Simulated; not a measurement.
# BH6N3: molecular dynamics, part 3 of 3

The plan is to follow the molecule's vibrations and see whether its bonds hold. The start is relaxed first. Runs: 166 steps of 1 fs at constant energy, with velocities drawn for 300 K; 166 steps of 1 fs at constant energy, with velocities drawn for 200 K; 166 steps of 0.5 fs at constant energy (fourth-order Milne integrator), with velocities drawn for 300 K. SMILES of the start: NB(N)N.

RKS PBE-D4/6-31G. Earlier steps stand in the parts before.

## Step 11: Run 3

166 steps of 0.5 fs at constant energy (fourth-order milne integrator), with velocities drawn for 300 K, starting from the last frame of an earlier run, with new velocities.

input.yaml reads:

```yaml
crystal:
  periodic: [false, false, false]
  atoms:
    - { symbol: B, position_ang: [-0.013434, -0.000282, -0.016656] }
    - { symbol: "N", position_ang: [0.003188, 0.033645, 1.432612] }
    - { symbol: H, position_ang: [-0.788518, 0.404666, 1.926242] }
    - { symbol: H, position_ang: [0.882097, 0.142355, 1.919392] }
    - { symbol: "N", position_ang: [1.251015, 0.161771, -0.69162] }
    - { symbol: H, position_ang: [1.307514, 0.008543, -1.659036] }
    - { symbol: H, position_ang: [2.143992, 0.20558, -0.276653] }
    - { symbol: "N", position_ang: [-1.24625, -0.211751, -0.723747] }
    - { symbol: H, position_ang: [-2.068195, -0.591883, -0.276896] }
    - { symbol: H, position_ang: [-1.400394, 0.027834, -1.695885] }
basis:
  gaussian: { orbitals: "6-31G" }
hamiltonian:
  xc: pbe
  dispersion: d4
md:
  timestep: 0.5
  n_steps: 166
  ensemble: nve_milne
  temperature: 300.0
  initial_velocities: maxwell_boltzmann
  seed: 273444
```

On the command line:

```
dft run input.yaml --threads 1 --pin off --max-ram 2048MiB --backend cpu --events-out ev --progress --plain --runs-dir out
```

The program printed (excerpt; [...] marks lines left out):

```text
Warning: RAYON_NUM_THREADS=1 ignored (pool sized by the plan → 1); use --threads N
[...]
Functional definition: PBE
[...]
765 factors; integrals over basis functions are off by at most 1.5e-4 eV
[...]
mean field -5239.04915512 eV, -192.5315052957 hartree, gradient 1.6e-5 eV, S^2 0.000000; 0 other end points of the search recorded, 0 dependent functions left out
[...]
reference -5239.04917906 eV, -192.5315061754 hartree; 16, 16 occupied and 32, 32 virtual orbitals, 765 factors
[...]
md step    60: t =    30.00 fs  T =   192.6 K  F+E_penalty+E_count = -5239.08137724 eV  E_kin = 0.199132 eV  conserved = -5238.88224548 eV  (23 SCF iters, 3 dispersion substeps)
[...]
md step    80: t =    40.00 fs  T =   223.6 K  F+E_penalty+E_count = -5239.11323088 eV  E_kin = 0.231175 eV  conserved = -5238.88205594 eV  (23 SCF iters, 3 dispersion substeps)
md step    81: t =    40.50 fs  T =   224.6 K  F+E_penalty+E_count = -5239.11443348 eV  E_kin = 0.232298 eV  conserved = -5238.88213570 eV  (23 SCF iters, 3 dispersion substeps)
```

## Step 12: The log goes on: dynamics from the last frame of an earlier run

The log, continued (excerpt; [...] marks lines left out):

```text
md step    82: t =    41.00 fs  T =   221.0 K  F+E_penalty+E_count = -5239.11080576 eV  E_kin = 0.228549 eV  conserved = -5238.88225672 eV  (23 SCF iters, 3 dispersion substeps)
[...]
md step   103: t =    51.50 fs  T =   245.0 K  F+E_penalty+E_count = -5239.13562232 eV  E_kin = 0.253385 eV  conserved = -5238.88223771 eV  (22 SCF iters, 3 dispersion substeps)
[...]
Atom 6 at     2.160180     0.246576    -0.296736 Å, force    -0.385456     0.145578     0.102181 eV/Å
Atom 7 at    -1.236341    -0.190648    -0.724038 Å, force     1.991292     0.468533     0.638832 eV/Å
Atom 8 at    -2.070216    -0.590669    -0.420919 Å, force    -1.659904    -0.753360     1.069619 eV/Å
Atom 9 at    -1.219654    -0.040707    -1.692334 Å, force     0.027165     0.292889    -1.836278 eV/Å
Dipole moment:     0.068557    -0.021339    -0.035566 e Å
```

Run time: 4.6 min. Hardware: 1 thread of Arm Neoverse V2, shared host; peak memory 0.095 GiB.

## Step 13: Frames and traces

One step in 7; energies are changes from step 0:

```
time (fs)  T (K)  potential energy change (meV/atom)  total energy change (meV/atom)
      0.0    300                                 0.0                            0.00
      3.5    200                                10.3                           -0.03
      7.0    165                                13.9                           -0.03
     10.5    230                                 7.2                           -0.04
     14.0    263                                 3.8                           -0.04
     17.5    245                                 5.6                           -0.03
     21.0    225                                 7.8                           -0.02
     24.5    252                                 4.9                           -0.04
     28.0    252                                 4.9                           -0.04
     31.5    200                                10.4                           -0.02
     35.0    218                                 8.4                           -0.03
     38.5    222                                 8.0                           -0.04
     42.0    218                                 8.5                           -0.02
     45.5    240                                 6.1                           -0.01
     49.0    235                                 6.7                           -0.03
     52.5    242                                 5.9                           -0.03
     56.0    287                                 1.3                           -0.02
     59.5    264                                 3.7                            0.00
     63.0    226                                 7.6                           -0.02
     66.5    185                                11.9                           -0.03
     70.0    185                                11.9                            0.00
     73.5    238                                 6.4                           -0.01
     77.0    193                                11.1                           -0.03
     80.5    171                                13.3                           -0.01
     83.0    258                                 4.4                           -0.03
```

time (fs), T (K) and a bar:
```
      0.0        300 ##############################
      3.5        200 ########
      7.0        165 
     11.0        211 ##########
     14.5        273 ########################
     18.0        273 ########################
     21.5        228 ##############
     25.5        212 ##########
     29.0        213 ###########
     32.5        209 ##########
     36.0        235 ################
     39.5        217 ############
     43.5        220 ############
     47.0        268 #######################
     50.5        256 ####################
     54.0        245 ##################
     57.5        230 ##############
     61.5        222 #############
     65.0        244 ##################
     68.5        218 ############
     72.0        206 #########
     76.0        184 ####
     79.5        168 #
     83.0        258 #####################
```

## Step 14: Positions and forces

Extended XYZ, with forces in eV/Å:

```xyz
10
time_fs=10.5 T=230 dE=0.0724
B     0.006   -0.014   -0.020   -0.750   -0.001   -0.485
N    -0.011    0.039    1.418    0.497    0.211    0.433
H    -0.788    0.399    1.970    0.018   -0.259   -0.245
H     0.879    0.064    1.917   -0.160   -0.047    0.107
N     1.281    0.151   -0.713   -0.911    0.134    3.879
H     1.432    0.106   -1.657    0.482   -0.275   -3.029
H     2.096    0.364   -0.126   -0.281   -0.005   -0.545
N    -1.283   -0.197   -0.699    0.316   -0.149   -0.474
H    -2.126   -0.622   -0.254    1.033    0.550   -0.465
H    -1.322   -0.101   -1.730   -0.244   -0.158    0.824
10
time_fs=21.0 T=225 dE=0.0778
B    -0.013   -0.023   -0.040    1.601    0.435    0.797
N     0.002    0.055    1.415   -0.846    0.013    0.400
H    -0.890    0.196    1.925    0.812   -0.130   -0.304
H     0.815   -0.074    2.026   -0.303    0.079   -0.462
N     1.270    0.135   -0.707    0.523    0.891    2.441
H     1.478    0.070   -1.661    0.046   -0.295   -1.820
H     2.047    0.610   -0.180   -1.073   -0.725   -0.562
N    -1.257   -0.173   -0.695   -2.300   -1.206   -0.782
H    -2.079   -0.555   -0.137    1.296    0.676   -1.040
H    -1.393   -0.265   -1.731    0.244    0.261    1.333
10
time_fs=31.0 T=199 dE=0.1046
B     0.032   -0.005   -0.018   -1.741   -0.108   -0.096
N    -0.009    0.067    1.406   -0.417   -0.339    1.522
H    -0.911   -0.006    1.920    0.886    0.195   -0.418
H     0.809   -0.166    1.988   -0.435    0.246   -0.344
N     1.256    0.129   -0.696    1.500    0.957    0.374
H     1.307   -0.073   -1.678    0.407    0.109   -0.485
H     2.004    0.732   -0.274   -0.740   -0.965   -0.780
N    -1.249   -0.178   -0.704   -1.045   -0.715    0.000
H    -2.094   -0.435   -0.106    1.355    0.365   -1.299
H    -1.399   -0.274   -1.742    0.230    0.256    1.525
10
time_fs=41.5 T=218 dE=0.0849
B    -0.016    0.016    0.001    1.485    0.177    0.163
N    -0.026    0.067    1.434   -0.026   -0.407    0.994
H    -0.892   -0.093    1.989    0.890    0.270   -0.488
H     0.849   -0.152    1.933   -0.613    0.247   -0.126
N     1.268    0.133   -0.719    0.167    0.008   -1.506
H     1.318   -0.128   -1.746   -0.205    0.362    1.555
H     2.113    0.678   -0.455   -0.991   -0.543    0.210
N    -1.222   -0.202   -0.697   -2.192   -0.186   -1.523
H    -2.159   -0.351   -0.239    1.437    0.126   -0.595
H    -1.288   -0.122   -1.741    0.050   -0.054    1.315
10
time_fs=52.0 T=243 dE=0.0586
B     0.011    0.037    0.021   -0.962   -0.805   -0.217
N    -0.022    0.055    1.474    0.570    0.014    0.128
H    -0.864   -0.037    2.056    0.388    0.151   -0.528
H     0.853   -0.004    2.013   -0.497    0.033   -0.240
N     1.235    0.137   -0.751   -0.088   -0.400   -1.580
H     1.294   -0.175   -1.793   -0.026    0.861    2.646
H     2.074    0.524   -0.323    0.109   -0.160   -0.418
N    -1.218   -0.224   -0.733    0.212    0.591   -0.197
H    -2.148   -0.353   -0.315    0.539    0.025   -0.215
H    -1.222    0.065   -1.725   -0.245   -0.309    0.622
10
time_fs=62.0 T=224 dE=0.0788
B    -0.003    0.001    0.030    0.171   -0.099   -0.137
N     0.011    0.046    1.482   -0.457    0.097   -0.295
H    -0.886    0.122    1.960    0.216   -0.006    0.149
H     0.827    0.164    2.090   -0.282   -0.141   -0.444
N     1.188    0.157   -0.735    1.186   -0.777   -2.817
H     1.275   -0.168   -1.782   -0.469    0.833    2.705
H     2.105    0.305   -0.334    0.189    0.156    0.188
N    -1.190   -0.215   -0.762   -0.739    0.158    0.435
H    -2.083   -0.428   -0.331   -0.124   -0.101    0.070
H    -1.299    0.126   -1.716    0.308   -0.120    0.147
10
time_fs=72.5 T=215 dE=0.0875
B    -0.002   -0.041    0.029   -0.075    0.550   -0.090
N     0.006    0.043    1.458    0.261   -0.097   -0.013
H    -0.828    0.260    1.970   -0.517   -0.006    0.334
H     0.858    0.228    1.977    0.033   -0.130   -0.005
N     1.201    0.177   -0.716   -0.351   -0.986   -2.597
H     1.130   -0.123   -1.754    0.662    0.693    2.210
H     2.125    0.187   -0.315    0.361    0.129   -0.058
N    -1.203   -0.199   -0.750    1.105    0.099    0.744
H    -2.045   -0.547   -0.378   -1.341   -0.438    0.501
H    -1.224    0.091   -1.699   -0.136    0.187   -1.026
10
time_fs=83.0 T=258 dE=0.0436
B    -0.002   -0.033    0.018   -0.519    0.344   -0.433
N    -0.011    0.041    1.448    0.955   -0.246   -0.601
H    -0.788    0.280    2.017   -0.916    0.098    0.410
H     0.881    0.176    1.890    0.404   -0.010    0.537
N     1.232    0.170   -0.720    0.387   -0.465   -0.862
H     1.312   -0.018   -1.742   -0.284    0.126    0.974
H     2.160    0.247   -0.297   -0.386    0.146    0.102
N    -1.236   -0.191   -0.724    1.991    0.469    0.639
H    -2.070   -0.591   -0.421   -1.660   -0.753    1.070
H    -1.220   -0.041   -1.692    0.027    0.293   -1.836
```

Reading of run 3. The temperature starts at 300 K and averages 226 K in the second half, where it ranges from 165 to 291 K. The total energy strays from its start by at most 0.06 meV/atom, 0.3 % of the mean kinetic energy, which is good for a step of 0.5 fs. No bond forms or breaks.

## Step 15: Results

What follows sums up all 3 parts.

| quantity | value |
| --- | --- |
| relaxation of the start | 8 moves, 2.018 eV lower |
| run 1: length | 166 steps of 1 fs |
| run 1: temperature, first and last step | 300 and 130 K |
| run 1: temperature, second half | mean 149 K, from 69 to 231 K |
| run 1: potential energy, second half | +17 meV/atom from this run's first step |
| run 1: largest change of the total energy | 1.96 meV/atom |
| run 1: bonds formed or broken | 0 |
| run 2: length | 166 steps of 1 fs |
| run 2: temperature, first and last step | 200 and 210 K |
| run 2: temperature, second half | mean 183 K, from 120 to 253 K |
| run 2: potential energy, second half | +2 meV/atom from this run's first step |
| run 2: largest change of the total energy | 0.74 meV/atom |
| run 2: bonds formed or broken | 0 |
| run 3: length | 166 steps of 0.5 fs |
| run 3: temperature, first and last step | 300 and 258 K |
| run 3: temperature, second half | mean 226 K, from 165 to 291 K |
| run 3: potential energy, second half | +8 meV/atom from this run's first step |
| run 3: largest change of the total energy | 0.06 meV/atom |
| run 3: bonds formed or broken | 0 |

Mean temperatures of the second halves: 149 K, 183 K, 226 K. No bond formed or broke in any run. A run of 83 fs with 10 atoms shows the motion but fixes no equilibrium value. The nuclei move classically, without zero-point motion, which matters most for hydrogen. The basis is very small, so the numbers are rough.
